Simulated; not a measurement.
**F2Ge2H6S: reaction (ligand exchange)**

Aim: the minimum-energy path and barrier of the reaction (ligand exchange). The ends are relaxed first, then joined by a nudged elastic band. Meant to form: Ge1–S9, H11–Ge2; to break: Ge1–Ge2, H11–S9. The start is a guess near the saddle point, from which both ends are pulled out.

Program: an electronic-structure code. Level of theory: RKS PBE/def2-SVP. These are calculated values, not measurements.

### 1 The structure to begin with

Bond lengths: Ge1–Ge2 2.750 Å, Ge2–H3 1.550 Å, Ge2–H4 1.550 Å, Ge2–H5 1.550 Å, Ge1–H6 1.550 Å, Ge1–F7 1.679 Å, Ge1–F8 1.679 Å, Ge1–S9 2.550 Å, S9–H10 1.400 Å, Ge2–H11 1.674 Å, S9–H11 1.559 Å. Angles (14 of 24 angles, heavy atoms first): Ge2–Ge1–F7 109.5°, Ge2–Ge1–F8 109.5°, Ge2–Ge1–S9 71.6°, F7–Ge1–F8 109.5°, F7–Ge1–S9 70.0°, F8–Ge1–S9 70.0°, Ge1–Ge2–H3 109.5°, Ge1–Ge2–H4 109.5°, Ge1–Ge2–H5 109.5°, Ge1–Ge2–H11 66.8°, Ge2–Ge1–H6 109.5°, H6–Ge1–F7 109.5°, H6–Ge1–F8 109.5°, H6–Ge1–S9 178.9°.

Structure file:

```xyz
11

Ge    0.0000    0.0000    0.0000
Ge    0.0000    0.0000    2.7500
H    -1.3958   -0.4318    3.2674
H     1.0719   -0.9929    3.2674
H     0.3240    1.4247    3.2674
H     1.4616    0.0000   -0.5162
F    -0.7913    1.3709   -0.5594
F    -0.7913   -1.3709   -0.5594
S    -2.4199    0.0000    0.8041
H    -3.1755   -0.8728    0.0121
H    -1.5382    0.0000    2.0900
```

### 2 Pulling towards end A

Springs on the bonds that form and break draw the guess towards this end; the thresholds are loose.

File input.yaml:

```yaml
crystal:
  periodic: [false, false, false]
  atoms:
    - { symbol: Ge, position_ang: [0.0, 0.0, 0.0] }
    - { symbol: Ge, position_ang: [0.0, 0.0, 2.75] }
    - { symbol: H, position_ang: [-1.3958, -0.4318, 3.2674] }
    - { symbol: H, position_ang: [1.0719, -0.9929, 3.2674] }
    - { symbol: H, position_ang: [0.324, 1.4247, 3.2674] }
    - { symbol: H, position_ang: [1.4616, 0.0, -0.5162] }
    - { symbol: F, position_ang: [-0.7913, 1.3709, -0.5594] }
    - { symbol: F, position_ang: [-0.7913, -1.3709, -0.5594] }
    - { symbol: S, position_ang: [-2.4199, 0.0, 0.8041] }
    - { symbol: H, position_ang: [-3.1755, -0.8728, 0.0121] }
    - { symbol: H, position_ang: [-1.5382, 0.0, 2.09] }
basis:
  gaussian: { orbitals: def2-SVP }
hamiltonian:
  xc: pbe
relax:
  f_tol: 0.15
  max_steps: 25
  restrain:
    - { distance: [0, 8], at: 3.45, k: 30.0 }
    - { distance: [10, 1], at: 2.75, k: 30.0 }
    - { distance: [0, 1], at: 2.4, k: 30.0 }
    - { distance: [10, 8], at: 1.4, k: 30.0 }
```

Started as:

```
$ dft run input.yaml --threads 4 --pin off --max-ram 5120MiB --backend cpu --events-out ev --progress --plain --runs-dir out
```

Log, cut to the lines that bear on the results:

```text
Warning: RAYON_NUM_THREADS=4 ignored (pool sized by the plan → 4); use --threads N
[...]
Functional definition: PBE
[...]
1551 factors; their error is unknown
[...]
mean field -129351.82190057 eV, -4753.5917770321 hartree, gradient 3.2e-5 eV, S^2 0.000000; 0 other end points of the search recorded, 0 dependent functions left out
[...]
reference -129351.82194010 eV, -4753.5917784848 hartree; 52, 52 occupied and 88, 88 virtual orbitals, 1551 factors
relax step   1: F+E_penalty+E_count = -129351.82190057 eV  Δ(F+E_penalty+E_count) = +0.000e0 eV  max|allowed force component| = 3.308e0 eV/Å  E_restraint = 31.74003322 eV  max|allowed force component, restraints' pulls added| = 3.533e1 eV/Å  Δτ_max = 0.0000 Å  (29 SCF iters, accepted)
[...]
relax step   7: F+E_penalty+E_count = -129355.87601997 eV  Δ(F+E_penalty+E_count) = -5.366e-2 eV  max|allowed force component| = 4.814e-1 eV/Å  E_restraint = 0.01329642 eV  max|allowed force component, restraints' pulls added| = 4.332e-1 eV/Å  Δτ_max = 0.1915 Å  (31 SCF iters, accepted)
[...]
relax step   8: F+E_penalty+E_count = -129355.89642236 eV  Δ(F+E_penalty+E_count) = -2.040e-2 eV  max|allowed force component| = 4.693e-1 eV/Å  E_restraint = 0.00845522 eV  max|allowed force component, restraints' pulls added| = 1.277e-1 eV/Å  Δτ_max = 0.1519 Å  (28 SCF iters, accepted)
  distance Ge 0 - S 8 = 3.4586 Å
  distance H 10 - Ge 1 = 2.7602 Å
  distance Ge 0 - Ge 1 = 2.4121 Å
  distance H 10 - S 8 = 1.3845 Å
[...]
1551 factors; their error is unknown
```

### 3 The output, continued: pulled along the bonds that form and break, towards end A

The log, continued:

```text
mean field -129355.90768763 eV, -4753.7419269371 hartree, gradient 2.6e-5 eV, S^2 0.000000; 0 other end points of the search recorded, 0 dependent functions left out
the calculation of the forces begins
reference -129355.90772512 eV, -4753.7419283148 hartree; 52, 52 occupied and 88, 88 virtual orbitals, 1551 factors
relax step   9: F+E_penalty+E_count = -129355.90768763 eV  Δ(F+E_penalty+E_count) = -1.127e-2 eV  max|allowed force component| = 6.118e-1 eV/Å  E_restraint = 0.00804168 eV  max|allowed force component, restraints' pulls added| = 3.615e-1 eV/Å  Δτ_max = 0.1843 Å  (28 SCF iters, accepted)
  distance Ge 0 - S 8 = 3.4598 Å
  distance H 10 - Ge 1 = 2.7669 Å
  distance Ge 0 - Ge 1 = 2.4096 Å
  distance H 10 - S 8 = 1.3920 Å
these checks for a lower state are left out or cut short: starts, cluster_reference, orbital_swaps, neighbouring_geometries, increment
1551 factors; their error is unknown
mean field -129355.91960784 eV, -4753.7423649967 hartree, gradient 4.4e-5 eV, S^2 0.000000; 0 other end points of the search recorded, 0 dependent functions left out
the calculation of the forces begins
reference -129355.91964541 eV, -4753.7423663773 hartree; 52, 52 occupied and 88, 88 virtual orbitals, 1551 factors
relax step  10: F+E_penalty+E_count = -129355.91960784 eV  Δ(F+E_penalty+E_count) = -1.192e-2 eV  max|allowed force component| = 5.420e-1 eV/Å  E_restraint = 0.00552569 eV  max|allowed force component, restraints' pulls added| = 2.698e-1 eV/Å  Δτ_max = 0.0770 Å  (26 SCF iters, accepted)
  distance Ge 0 - S 8 = 3.4577 Å
  distance H 10 - Ge 1 = 2.7599 Å
  distance Ge 0 - Ge 1 = 2.4105 Å
  distance H 10 - S 8 = 1.3899 Å
these checks for a lower state are left out or cut short: starts, cluster_reference, orbital_swaps, neighbouring_geometries, increment
1551 factors; their error is unknown
mean field -129355.94750346 eV, -4753.7433901417 hartree, gradient 1.4e-5 eV, S^2 0.000000; 0 other end points of the search recorded, 0 dependent functions left out
the calculation of the forces begins
reference -129355.94754118 eV, -4753.7433915278 hartree; 52, 52 occupied and 88, 88 virtual orbitals, 1551 factors
relax step  11: F+E_penalty+E_count = -129355.94750346 eV  Δ(F+E_penalty+E_count) = -2.790e-2 eV  max|allowed force component| = 4.650e-1 eV/Å  E_restraint = 0.00595627 eV  max|allowed force component, restraints' pulls added| = 1.001e-1 eV/Å  Δτ_max = 0.1995 Å  (29 SCF iters, accepted)
  distance Ge 0 - S 8 = 3.4557 Å
  distance H 10 - Ge 1 = 2.7574 Å
  distance Ge 0 - Ge 1 = 2.4105 Å
  distance H 10 - S 8 = 1.3859 Å
these checks for a lower state are left out or cut short: starts, cluster_reference, orbital_swaps, neighbouring_geometries, increment
1551 factors; their error is unknown
mean field -129355.96604091 eV, -4753.7440713805 hartree, gradient 7.9e-6 eV, S^2 0.000000; 0 other end points of the search recorded, 0 dependent functions left out
the calculation of the forces begins
reference -129355.96607853 eV, -4753.7440727630 hartree; 52, 52 occupied and 88, 88 virtual orbitals, 1551 factors
relax step  12: F+E_penalty+E_count = -129355.96604091 eV  Δ(F+E_penalty+E_count) = -1.854e-2 eV  max|allowed force component| = 5.794e-1 eV/Å  E_restraint = 0.00595552 eV  max|allowed force component, restraints' pulls added| = 2.659e-1 eV/Å  Δτ_max = 0.1950 Å  (29 SCF iters, accepted)
  distance Ge 0 - S 8 = 3.4598 Å
  distance H 10 - Ge 1 = 2.7566 Å
  distance Ge 0 - Ge 1 = 2.4119 Å
  distance H 10 - S 8 = 1.3893 Å
these checks for a lower state are left out or cut short: starts, cluster_reference, orbital_swaps, neighbouring_geometries, increment
1551 factors; their error is unknown
mean field evaluation 96: about -129356.0809 eV, gradient 9.6e-2 eV
mean field -129355.97423539 eV, -4753.7443725219 hartree, gradient 1.6e-5 eV, S^2 0.000000; 0 other end points of the search recorded, 0 dependent functions left out
the calculation of the forces begins
reference -129355.97427327 eV, -4753.7443739141 hartree; 52, 52 occupied and 88, 88 virtual orbitals, 1551 factors
relax step  13: F+E_penalty+E_count = -129355.97423539 eV  Δ(F+E_penalty+E_count) = -8.194e-3 eV  max|allowed force component| = 6.179e-1 eV/Å  E_restraint = 0.00536325 eV  max|allowed force component, restraints' pulls added| = 3.052e-1 eV/Å  Δτ_max = 0.1443 Å  (27 SCF iters, accepted)
  distance Ge 0 - S 8 = 3.4568 Å
  distance H 10 - Ge 1 = 2.7581 Å
  distance Ge 0 - Ge 1 = 2.4115 Å
  distance H 10 - S 8 = 1.3893 Å
these checks for a lower state are left out or cut short: starts, cluster_reference, orbital_swaps, neighbouring_geometries, increment
1551 factors; their error is unknown
mean field -129355.98412300 eV, -4753.7447358852 hartree, gradient 1.5e-5 eV, S^2 0.000000; 0 other end points of the search recorded, 0 dependent functions left out
the calculation of the forces begins
reference -129355.98416130 eV, -4753.7447372926 hartree; 52, 52 occupied and 88, 88 virtual orbitals, 1551 factors
relax step  14: F+E_penalty+E_count = -129355.98412300 eV  Δ(F+E_penalty+E_count) = -9.888e-3 eV  max|allowed force component| = 4.387e-1 eV/Å  E_restraint = 0.00819049 eV  max|allowed force component, restraints' pulls added| = 8.180e-2 eV/Å  Δτ_max = 0.2000 Å  (28 SCF iters, accepted)
  distance Ge 0 - S 8 = 3.4557 Å
  distance H 10 - Ge 1 = 2.7590 Å
  distance Ge 0 - Ge 1 = 2.4124 Å
  distance H 10 - S 8 = 1.3833 Å
1551 factors; their error is unknown
mean field -129355.98412300 eV, -4753.7447358851 hartree, gradient 1.5e-5 eV, S^2 0.000000; 1 other end points of the search recorded, 0 dependent functions left out
the calculation of the forces begins
reference -129355.98416130 eV, -4753.7447372926 hartree; 52, 52 occupied and 88, 88 virtual orbitals, 1551 factors
Total energy: -129355.98416130 eV, -4753.7447372926 hartree
Atom 0 at     0.242143    -0.106552     0.153910 Å, force     0.130224    -0.038534    -0.396413 eV/Å
Atom 1 at     0.070840    -0.049036     2.559523 Å, force     0.312838     0.073761     0.386323 eV/Å
Atom 2 at    -0.766192    -1.234978     3.096700 Å, force    -0.081803    -0.000151    -0.063021 eV/Å
Atom 3 at     1.515665    -0.250735     3.096787 Å, force     0.055624    -0.004009     0.024510 eV/Å
Atom 4 at    -0.459979     1.303679     3.079264 Å, force    -0.031665    -0.010497    -0.028203 eV/Å
Atom 5 at     1.598582    -0.521373    -0.486641 Å, force     0.010442    -0.001559     0.042841 eV/Å
Atom 6 at    -0.164919     1.413535    -0.618390 Å, force     0.017212     0.021458     0.005884 eV/Å
Atom 7 at    -0.897965    -1.284051    -0.523252 Å, force    -0.034852    -0.029664    -0.007187 eV/Å
Atom 8 at    -3.027579     0.543246     1.064036 Å, force    -0.026854    -0.244204     0.438724 eV/Å
Atom 9 at    -2.708430    -0.488544     0.229970 Å, force     0.003373     0.009138     0.005952 eV/Å
Atom 10 at    -2.656666    -0.197991     2.171493 Å, force    -0.354539     0.224262    -0.409410 eV/Å
Dipole moment:     0.256242    -0.238411     0.464191 e Å
```

Run time: 23 s. Hardware: 4 threads of Arm Neoverse V2, shared host; peak memory 0.23 GiB.

Relaxation path:

| step | energy from step 1 (eV) | largest force component (eV/Å) |
| --- | --- | --- |
| 1 | 0.0000 | 3.3083 |
| 2 | -1.2814 | 2.6952 |
| 3 | -1.8813 | 3.7913 |
| 4 | -2.5526 | 3.5316 |
| 5 | -3.5410 | 2.2838 |
| 6 | -4.0005 | 0.6085 |
| 7 | -4.0541 | 0.4814 |
| 8 | -4.0745 | 0.4693 |
| 9 | -4.0858 | 0.6118 |
| 10 | -4.0977 | 0.5420 |
| 11 | -4.1256 | 0.4650 |
| 12 | -4.1441 | 0.5794 |
| 13 | -4.1523 | 0.6179 |
| 14 | -4.1622 | 0.4387 |

Step 1 is the start. Energies and forces in the table leave out the springs, which the log lists apart; the run stops on the force with the springs' pull added.

After: Bond lengths: Ge1–Ge2 2.412 Å, Ge2–H3 1.548 Å, Ge2–H4 1.555 Å, Ge2–H5 1.543 Å, Ge1–H6 1.556 Å, Ge1–F7 1.753 Å, Ge1–F8 1.773 Å, S9–H10 1.365 Å, S9–H11 1.383 Å. Angles: Ge1–Ge2–H3 111.5°, Ge1–Ge2–H4 106.0°, Ge1–Ge2–H5 112.4°, H3–Ge2–H4 106.5°, H3–Ge2–H5 111.6°, H4–Ge2–H5 108.5°, Ge2–Ge1–H6 118.6°, Ge2–Ge1–F7 113.7°, Ge2–Ge1–F8 110.5°, H6–Ge1–F7 104.6°, H6–Ge1–F8 103.1°, F7–Ge1–F8 105.0°, H10–S9–H11 91.2°.

Pairs that crossed the distance rule for bonds on the way: moved apart Ge1–S9, Ge2–H11.

### 4 Relaxing end A

It starts where the restrained run ended.

File input.yaml:

```yaml
crystal:
  periodic: [false, false, false]
  atoms:
    - { symbol: Ge, position_ang: [0.242143, -0.106552, 0.15391] }
    - { symbol: Ge, position_ang: [0.07084, -0.049036, 2.559523] }
    - { symbol: H, position_ang: [-0.766192, -1.234978, 3.0967] }
    - { symbol: H, position_ang: [1.515665, -0.250735, 3.096787] }
    - { symbol: H, position_ang: [-0.459979, 1.303679, 3.079264] }
    - { symbol: H, position_ang: [1.598582, -0.521373, -0.486641] }
    - { symbol: F, position_ang: [-0.164919, 1.413535, -0.61839] }
    - { symbol: F, position_ang: [-0.897965, -1.284051, -0.523252] }
    - { symbol: S, position_ang: [-3.027579, 0.543246, 1.064036] }
    - { symbol: H, position_ang: [-2.70843, -0.488544, 0.22997] }
    - { symbol: H, position_ang: [-2.656666, -0.197991, 2.171493] }
basis:
  gaussian: { orbitals: def2-SVP }
hamiltonian:
  xc: pbe
relax:
  f_tol: 0.03
  max_steps: 50
output:
  orbitals: {}
```

Started as:

```
$ dft run input.yaml --threads 4 --pin off --max-ram 5120MiB --backend cpu --events-out ev --progress --plain --runs-dir out
```

Log, cut to the lines that bear on the results:

```text
Warning: RAYON_NUM_THREADS=4 ignored (pool sized by the plan → 4); use --threads N
[...]
[... 1 set-up line as earlier in the session ...]
[...]
1551 factors; their error is unknown
[...]
mean field -129355.98410554 eV, -4753.7447352432 hartree, gradient 2.8e-5 eV, S^2 0.000000; 0 other end points of the search recorded, 0 dependent functions left out
[...]
reference -129355.98414350 eV, -4753.7447366384 hartree; 52, 52 occupied and 88, 88 virtual orbitals, 1551 factors
[...]
relax step  16: F+E_penalty+E_count = -129356.13815509 eV  Δ(F+E_penalty+E_count) = +1.245e-3 eV  max|allowed force component| = 2.851e-1 eV/Å  Δτ_max = 0.1963 Å  (30 SCF iters, rejected (line search))
[...]
1551 factors; their error is unknown
mean field -129356.14097102 eV, -4753.7504999436 hartree, gradient 7.5e-5 eV, S^2 0.000000; 0 other end points of the search recorded, 0 dependent functions left out
[...]
reference -129356.14101142 eV, -4753.7505014280 hartree; 52, 52 occupied and 88, 88 virtual orbitals, 1551 factors
```

(Continued in part 2 of 4.)
